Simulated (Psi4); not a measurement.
# M06-L/6-31G(d) (spherical functions) run of SiPH5O2 (SMILES O[SiH2]OP)

What is the vertical ionisation energy of SiPH5O2 at M06-L/6-31G* (spherical functions)? 

The calculation is run with Psi4 1.11.

1 further run of the same task is left out (set aside as unsound or not needed).

**1. Starting point**

SiPH5O2: 9 atoms, total charge 0, spin state singlet. As SMILES, `O[SiH2]OP`. The coordinates come from a PBE0-D4/def2-TZVP relaxation. This is one conformer, not always the lowest.

Bond lengths: O1–Si2 1.637 Å, Si2–O3 1.648 Å, O3–P4 1.646 Å, O1–H5 0.958 Å, Si2–H6 1.486 Å, Si2–H7 1.473 Å, P4–H8 1.424 Å, P4–H9 1.424 Å. Some angles: O1–Si2–O3 112.6°, Si2–O3–P4 125.8°, O1–Si2–H6 109.8°, O1–Si2–H7 106.9°, O3–Si2–H6 108.4°, O3–Si2–H7 105.8°, Si2–O1–H5 118.2°, O3–P4–H8 98.7°, O3–P4–H9 98.7°, H6–Si2–H7 113.3°.

**2. Energy and forces at M06-L/6-31G(d) (spherical functions)**

Input file input.json:

```json
{
  "schema_name": "qcschema_input",
  "schema_version": 1,
  "molecule": {
    "schema_name": "qcschema_molecule",
    "schema_version": 2,
    "symbols": ["O", "Si", "O", "P", "H", "H", "H", "H", "H"],
    "geometry": [-0.58184667, 2.1624136, -3.10463105, 1.54522905, 1.06202608, -1.14592992, 0.57145318, -1.4703959, 0.38134673, -1.78049995, -1.57773234, 2.4143141, -1.88726948, 3.22557352, -2.43888054, 2.2121134, 3.03357735, 0.73944983, 3.71236697, 0.23338118, -2.6854898, -0.57806722, -3.00636529, 4.35128337, -3.04623851, -3.74978355, 1.45622295],
    "molecular_charge": 0,
    "molecular_multiplicity": 1,
    "fix_symmetry": "c1",
    "fix_com": true,
    "fix_orientation": true
  },
  "driver": "gradient",
  "model": {
    "method": "m06-l",
    "basis": "6-31G*"
  },
  "keywords": {
    "reference": "rks",
    "puream": true,
    "e_convergence": 1e-09,
    "d_convergence": 1e-08,
    "scf_type": "pk",
    "dft_radial_points": 99,
    "dft_spherical_points": 590,
    "scf_properties": ["WIBERG_LOWDIN_INDICES", "DIPOLE", "QUADRUPOLE"]
  }
}
```

Started as:

```console
$ psi4 --qcschema input.json -n 1 --memory 2200MB
```

stdout, shortened:

```text
[...]
  Running in c1 symmetry.
[...]
  Nuclear repulsion =  233.152845786720434
[...]
  Multiplicity = 1
[...]
  Nalpha       = 25
  Nbeta        = 25
[...]
    Number of basis functions: 74
[...]
   @RKS iter   1:  -783.98924167691007   -1.84368e-01   1.21437e-02 ADIIS/DIIS
[...]
   @RKS iter  12:  -784.30073017597169   -2.16005e-12   3.69169e-09 DIIS
[...]
    Orbital Energies [Eh]
    ---------------------
    Doubly Occupied:
       1A    -76.788904     2A    -65.866997     3A    -18.989796
       4A    -18.985585     5A     -6.543864     6A     -5.280463
       7A     -4.657593     8A     -4.653168     9A     -4.648429
      10A     -3.591461    11A     -3.589833    12A     -3.587991
      13A     -1.001626    14A     -0.984128    15A     -0.614439
      16A     -0.527708    17A     -0.455580    18A     -0.414372
      19A     -0.394886    20A     -0.375341    21A     -0.337452
      22A     -0.315897    23A     -0.289530    24A     -0.278234
      25A     -0.227370
[...]
  @RKS Final Energy:  -784.30073017597169
   => Energetics <=
    Nuclear Repulsion Energy =            233.1528457867204338
    One-Electron Energy =               -1547.8621108935158190
    Two-Electron Energy =                 593.7872763944267263
    DFT Exchange-Correlation Energy =     -63.3787414636030775
    Empirical Dispersion Energy =           0.0000000000000000
    VV10 Nonlocal Energy =                  0.0000000000000000
    Total Energy =                       -784.3007301759716938
[...]
 Multipole Moments:
 ------------------------------------------------------------------------------------
     Multipole            Electronic (a.u.)      Nuclear  (a.u.)        Total (a.u.)
 ------------------------------------------------------------------------------------
 L = 1.  Multiply by 2.5417464519 to convert [e a0] to [Debye]
 Dipole X            :          4.4037308           -4.7445353           -0.3408045
 Dipole Y            :          3.8039855           -3.5250952            0.2788903
 Dipole Z            :          0.5892295           -0.1919961            0.3972334
 Magnitude           :                                                    0.5930615
 L = 2.  Multiply by 1.3450342976 to convert [e a0^2] to [Debye ang]
 Quadrupole XX       :       -145.7612805          118.1524259          -27.6088546
 Quadrupole XY       :        -63.0841028           62.9747740           -0.1093288
[...]
  -Total Gradient:
     Atom            X                  Y                   Z
    ------   -----------------  -----------------  -----------------
       1        0.002040014333     0.000074144099     0.009002926864
       2       -0.010635584285    -0.006074060808    -0.001386260838
       3       -0.006615221884     0.009017369415     0.002410420763
       4        0.008779712531     0.000513025396    -0.007272179796
       5        0.003468178561    -0.002956449942    -0.002542509989
       6       -0.000262893916     0.001505519971     0.001347897132
       7        0.003235052616    -0.001101468595    -0.002183840834
       8        0.000662172629    -0.000202633284     0.001058825491
       9       -0.000763201465    -0.000605319788    -0.000722215939
[...]
```

It took 57 s on 1 thread of Intel Xeon Platinum 8259CL at 2.50GHz (Skylake/Cascade Lake), shared host; peak memory 1.4 GiB.

**3. The doublet cation: a single-point energy at UM06-L/6-31G(d) (spherical functions)**

Input file calc.dat:

```
memory 2200 mb

molecule mol {
  1 2
  O     -0.307900     1.144300    -1.642900
  Si     0.817700     0.562000    -0.606400
  O      0.302400    -0.778100     0.201800
  P     -0.942200    -0.834900     1.277600
  H     -0.998700     1.706900    -1.290600
  H      1.170600     1.605300     0.391300
  H      1.964500     0.123500    -1.421100
  H     -0.305900    -1.590900     2.302600
  H     -1.612000    -1.984300     0.770600
  symmetry c1
}

set {
  reference            uks
  puream               true
  e_convergence        1e-09
  d_convergence        1e-08
  scf_type             pk
  dft_radial_points    99
  dft_spherical_points 590
  maxiter              100
}

e_tot, wfn = energy('m06-l/6-31G*', return_wfn=True)
oeprop(wfn, 'DIPOLE', 'MULLIKEN_CHARGES', 'LOWDIN_CHARGES')
```

Started as:

```console
$ psi4 -i calc.dat -o calc.out -n 1
```

calc.out, shortened:

```text
[...]
  Running in c1 symmetry.
[...]
  Nuclear repulsion =  233.152845558399036
[...]
  Multiplicity = 2
[...]
  Nalpha       = 25
  Nbeta        = 24
[...]
    Number of basis functions: 74
[...]
   @UKS iter   1:  -783.64206606494508    1.62807e-01   1.18003e-02 DIIS/ADIIS
[...]
   @UKS iter  17:  -783.95365429539788   -1.93268e-12   5.61082e-09 DIIS
[...]
   @S^2 Observed:                7.532309572E-01
[...]
  @UKS Final Energy:  -783.95365429539788
   => Energetics <=
    Nuclear Repulsion Energy =            233.1528455583990365
    One-Electron Energy =               -1536.2887563624426548
    Two-Electron Energy =                 582.2175527581855476
    DFT Exchange-Correlation Energy =     -63.0352962495399041
    Empirical Dispersion Energy =           0.0000000000000000
    VV10 Nonlocal Energy =                  0.0000000000000000
    Total Energy =                       -783.9536542953978824
[...]
 Multipole Moments:
 ------------------------------------------------------------------------------------
     Multipole            Electronic (a.u.)      Nuclear  (a.u.)        Total (a.u.)
 ------------------------------------------------------------------------------------
 L = 1.  Multiply by 2.5417464519 to convert [e a0] to [Debye]
 Dipole X            :         -2.3406255            1.3339041           -1.0067214
 Dipole Y            :         -1.1377669            0.8263463           -0.3114206
 Dipole Z            :          2.1513179           -0.5023799            1.6489379
 Magnitude           :                                                    1.9569024
[...]
  Mulliken Charges: (a.u.)
   Center  Symbol    Alpha    Beta     Spin     Total
       1     O     4.38379  4.32094  0.06285 -0.70473
       2    SI     6.48798  6.50957 -0.02158  1.00245
       3     O     4.42126  4.15157  0.26969 -0.57283
       4     P     7.40722  6.89104  0.51618  0.70174
       5     H     0.25893  0.25987 -0.00095  0.48120
       6     H     0.56879  0.49668  0.07211 -0.06547
       7     H     0.53934  0.50904  0.03030 -0.04839
       8     H     0.46444  0.43565  0.02879  0.09991
       9     H     0.46825  0.42564  0.04261  0.10611
   Total alpha = 25.00000, Total beta = 24.00000, Total charge =  1.00000
[...]
```

Run time: 87 s. Hardware: 1 thread of Intel Xeon Platinum 8259CL at 2.50GHz (Skylake/Cascade Lake), shared host; peak memory 1.4 GiB.

**4. What came out**

Level: M06-L/6-31G* (spherical functions).

| quantity | value |
| --- | --- |
| singlet SiPH5O2: total energy | -784.30073 Eh |
| singlet SiPH5O2: dipole moment | 1.51 D |
| singlet SiPH5O2: HOMO energy | -6.19 eV |
| singlet SiPH5O2: LUMO energy | -0.48 eV |
| singlet SiPH5O2: HOMO–LUMO gap | 5.71 eV |
| singlet SiPH5O2: largest force on an atom | 0.634 eV/Å |
| doublet cation: total energy | -783.95365 Eh |
| doublet cation: HOMO energy (highest over α and β) | -12.93 eV |
| doublet cation: LUMO energy (lowest over α and β) | -12.46 eV |
| doublet cation: ⟨S²⟩ | 0.753 |
| vertical ionisation energy (to the doublet cation) | 9.444 eV |

In words: The vertical ionisation energy comes to 9.44 eV (218 kcal/mol). The largest force (singlet SiPH5O2) is 0.63 eV/Å: the shape isn't a stationary point for this species at this level. The negative HOMO energy of the first species, 6.19 eV, lies 3.26 eV below that difference.
